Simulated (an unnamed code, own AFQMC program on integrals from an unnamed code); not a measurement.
# The iron atom (quintet): AFQMC on the coupled-cluster ladder, def2-SVP, part 2 of 2

unnamed code, Gaussian basis, and an in-house AFQMC program on its integrals; all values are calculated; def2-SVP, frozen cores.

### Step 14. Phaseless AFQMC, CISD trial on UHF

It reads the integrals that the CCSD(T) run on this determinant wrote.

Started as:

```bash
$ afqmc ham --method phaseless --trial cisd --walkers 4000 --populations 20 --least-time 60 --time-step 0.005 --steps-per-block 50 --equilibration-blocks 40 --max-blocks 4000 --target-error 0.0001 --factor-cut 1e-05 --start spin_pure --seed 8009 --release-times 0.24,0.5,1,1.5 --release-step 0.02 --release-every 3 --taylor-order 6
```

Output:

```text
orbitals 22  electrons 6 2  factors 173 of 237
reference energy -1262.26059263 Eh
CCSD correlation -0.12036589 Eh in 11 cycles, weight of the determinant in the CISD state 0.9230
energy of the start -1262.380801 Eh
 block  time / (1/Eh)  mean weight  energy / Eh
     1     0.250  0.9999  -1262.380850
     2     0.500  0.9998  -1262.381462
     3     0.750  1.0000  -1262.381944
     4     1.000  1.0000  -1262.382271
     5     1.250  1.0000  -1262.382693
     6     1.500  1.0001  -1262.383076
     7     1.750  0.9998  -1262.383107
     8     2.000  0.9999  -1262.383095
     9     2.250  0.9998  -1262.383198
    10     2.500  0.9996  -1262.383433
    11     2.750  0.9999  -1262.383306
    13     3.250  1.0001  -1262.383226
    15     3.750  1.0000  -1262.383326
    17     4.250  1.0003  -1262.383733
    19     4.750  1.0000  -1262.383711
    21     5.250  0.9998  -1262.383657
    23     5.750  1.0001  -1262.383353
    25     6.250  1.0000  -1262.383608
    27     6.750  1.0000  -1262.384023
    29     7.250  1.0000  -1262.383700
    31     7.750  0.9998  -1262.383805
    33     8.250  0.9997  -1262.383747
    35     8.750  0.9996  -1262.384074
    37     9.250  1.0000  -1262.383809
    39     9.750  0.9998  -1262.383750
    41    10.250  0.9997  -1262.384061
    43    10.750  1.0000  -1262.383919
    45    11.250  0.9996  -1262.383957
    47    11.750  0.9999  -1262.383972
    49    12.250  0.9998  -1262.383617
    51    12.750  1.0001  -1262.383336
    53    13.250  1.0001  -1262.383487
    55    13.750  1.0002  -1262.383688
    57    14.250  1.0000  -1262.383078
    59    14.750  0.9998  -1262.383217
    61    15.250  0.9997  -1262.383653
    63    15.750  1.0003  -1262.383574
    65    16.250  0.9999  -1262.383068
    67    16.750  0.9998  -1262.383730
    69    17.250  0.9994  -1262.383408
    71    17.750  1.0003  -1262.383231
    73    18.250  0.9997  -1262.383721
    75    18.750  1.0002  -1262.383485
    77    19.250  1.0004  -1262.383390
    79    19.750  0.9996  -1262.383607
    81    20.250  1.0002  -1262.383202
    83    20.750  1.0002  -1262.383708
    85    21.250  0.9996  -1262.383466
    87    21.750  1.0004  -1262.383817
    89    22.250  1.0000  -1262.383557
error from the spread of 20 populations
released: time / (1/Eh)  energy / Eh  error  mean overlap
  0.24  -1262.383686  0.000065  0.9980
  0.50  -1262.383793  0.000053  0.9944
  1.00  -1262.383841  0.000045  0.9974
  1.50  -1262.383825  0.000044  0.9961
energy -1262.383575 +/- 0.000055 Eh
```

Hardware: 1 × NVIDIA H100 80GB HBM3 with 2 threads of AMD EPYC 7R13 (Zen 3), shared host.

Energy -34351.2070 ± 0.0015 eV. Caveats: constraint bias not in the error.

### Step 15. Phaseless AFQMC, single-determinant trial on UHF

It reads the integrals that the CCSD(T) run on this determinant wrote.

Started as:

```bash
$ afqmc ham --method phaseless --trial hf --walkers 4000 --populations 20 --least-time 40 --time-step 0.005 --steps-per-block 20 --equilibration-blocks 160 --max-blocks 4000 --target-error 0.00051 --factor-cut 1e-05 --start spin_pure --seed 9774 --taylor-order 6
```

Output:

```text
orbitals 22  electrons 6 2  factors 173 of 237
reference energy -1262.26059263 Eh
CCSD correlation -0.12036589 Eh in 11 cycles, weight of the determinant in the CISD state 0.9230
energy of the start -1262.260715 Eh
 block  time / (1/Eh)  mean weight  energy / Eh
     1     0.100  1.0006  -1262.299988
     2     0.200  1.0010  -1262.320565
     3     0.300  1.0011  -1262.333665
     4     0.400  1.0008  -1262.343853
     5     0.500  1.0006  -1262.348050
     6     0.600  1.0003  -1262.353160
     7     0.700  1.0005  -1262.356599
     8     0.800  1.0006  -1262.360420
     9     0.900  1.0002  -1262.361047
    10     1.000  1.0002  -1262.362973
    17     1.700  1.0002  -1262.370948
    25     2.500  1.0000  -1262.375145
    33     3.300  0.9999  -1262.380219
    41     4.100  1.0002  -1262.378304
    49     4.900  0.9998  -1262.381637
    57     5.700  1.0000  -1262.383897
    65     6.500  1.0002  -1262.383812
    73     7.300  1.0001  -1262.382164
    81     8.100  1.0001  -1262.381887
    89     8.900  1.0001  -1262.385476
    97     9.700  1.0000  -1262.379254
   105    10.500  0.9997  -1262.384254
   113    11.300  1.0000  -1262.381209
   121    12.100  1.0000  -1262.380422
   129    12.900  1.0001  -1262.382097
   137    13.700  0.9999  -1262.376695
   145    14.500  1.0001  -1262.381551
   153    15.300  1.0003  -1262.382703
   161    16.100  0.9997  -1262.380023
   169    16.900  1.0002  -1262.382884
   177    17.700  1.0000  -1262.382933
   185    18.500  1.0002  -1262.382776
   193    19.300  0.9998  -1262.379303
   201    20.100  0.9997  -1262.380923
   209    20.900  1.0002  -1262.381261
   217    21.700  1.0002  -1262.378370
   225    22.500  1.0003  -1262.378904
   233    23.300  0.9997  -1262.380196
   241    24.100  1.0000  -1262.377955
   249    24.900  1.0002  -1262.380244
   257    25.700  1.0001  -1262.380560
   265    26.500  0.9998  -1262.384697
   273    27.300  0.9998  -1262.380352
   281    28.100  1.0002  -1262.379742
   289    28.900  1.0000  -1262.379823
   297    29.700  0.9997  -1262.379996
   305    30.500  1.0004  -1262.379327
   313    31.300  1.0002  -1262.380357
   321    32.100  1.0002  -1262.378851
   329    32.900  0.9998  -1262.383571
error from the spread of 20 populations
energy -1262.380444 +/- 0.000485 Eh
```

Hardware: 1 × NVIDIA H100 80GB HBM3 with 2 threads of AMD EPYC 7R13 (Zen 3), shared host.

Energy -34351.1218 ± 0.0132 eV. Caveats: constraint bias not in the error.

### Step 16. Free-projection AFQMC, CISD trial on UHF

It reads the integrals that the CCSD(T) run on this determinant wrote.

Started as:

```bash
$ afqmc ham --method free --trial cisd --walkers 4000 --time-step 0.03 --max-blocks 4000 --target-error 0.0002 --factor-cut 1e-05 --seed 4251 --times 0,0.3,0.6,1.2,1.8,2.4,3.6,4.8,6 --taylor-order 8
```

Output:

```text
orbitals 22  electrons 6 2  factors 173 of 237
reference energy -1262.26059263 Eh
CCSD correlation -0.12036589 Eh in 11 cycles, weight of the determinant in the CISD state 0.9230
repeat  energy at the last time / Eh  error
    10  -1262.383970  0.000078
    20  -1262.383941  0.000057
    30  -1262.383920  0.000044
time / (1/Eh)  energy / Eh  error  mean overlap
  0.00  -1262.380951  0.000016  1.0833
  0.30  -1262.382797  0.000018  1.0834
  0.60  -1262.383301  0.000027  1.0839
  1.20  -1262.383699  0.000026  1.0816
  1.80  -1262.383827  0.000029  1.0808
  2.40  -1262.383832  0.000032  1.0797
  3.60  -1262.383878  0.000037  1.0807
  4.80  -1262.383877  0.000034  1.0854
  6.00  -1262.383924  0.000042  1.0893
energy -1262.383924 +/- 0.000042 Eh
```

Energy -34351.2165 ± 0.0012 eV. Caveats: remainder of the start not in the error.

### Step 17. All levels side by side

The full CI on restricted orbitals is not used as the yardstick for these unrestricted rows.

On the UHF determinant, counted from CCSDTQ (a yardstick, not exact):

```csv
level,energy (eV),from CCSDTQ (kcal/mol),statistical error (kcal/mol)
HF,-34347.8605,+77.43,
MP2,-34350.7201,+11.48,
CCSD,-34351.1358,+1.90,
CCSD(T),-34351.2104,+0.18,
CCSDT(Q),-34351.2178,0.00,
CCSDTQ,-34351.2181,0.00,
"Phaseless AFQMC, CISD trial, step 0.005, 4000 walkers",-34351.2070,+0.25,0.03
"Phaseless AFQMC, single-determinant trial, step 0.005, 4000 walkers",-34351.1218,+2.22,0.30
"Free-projection AFQMC, CISD trial, step 0.03, 4000 walkers",-34351.2165,+0.03,0.03
```

The functionals' totals stand on their own zeros and serve differences with other points: PBE -34374.114 eV; r2SCAN -34380.249 eV; PBE0 -34375.036 eV; B3LYP -34382.070 eV; wB97M-V -34379.245 eV; B2PLYP -34373.174 eV.

### Step 18. Results

This closing draws on all 2 parts.

```
                                                    quantity                  value
                                  CCSD(T) on UHF from CCSDTQ         +0.18 kcal/mol
              Phaseless AFQMC, CISD trial on UHF from CCSDTQ  +0.25 ± 0.03 kcal/mol
Phaseless AFQMC, single-determinant trial on UHF from CCSDTQ  +2.22 ± 0.30 kcal/mol
        Free-projection AFQMC, CISD trial on UHF from CCSDTQ  +0.03 ± 0.03 kcal/mol
```

**Reading.** On UHF the phaseless walk with the CISD trial lies +0.25 kcal/mol from CCSDTQ, 7 times its error bar. A single-determinant trial moves the result by +1.96 kcal/mol. Free projection has no constraint; at the last time it gives +0.03 ± 0.03 kcal/mol, and from a start that isn't spin pure other spins can mix in. Error bars are statistical and leave out the constraint, the time step and what remains of the start.
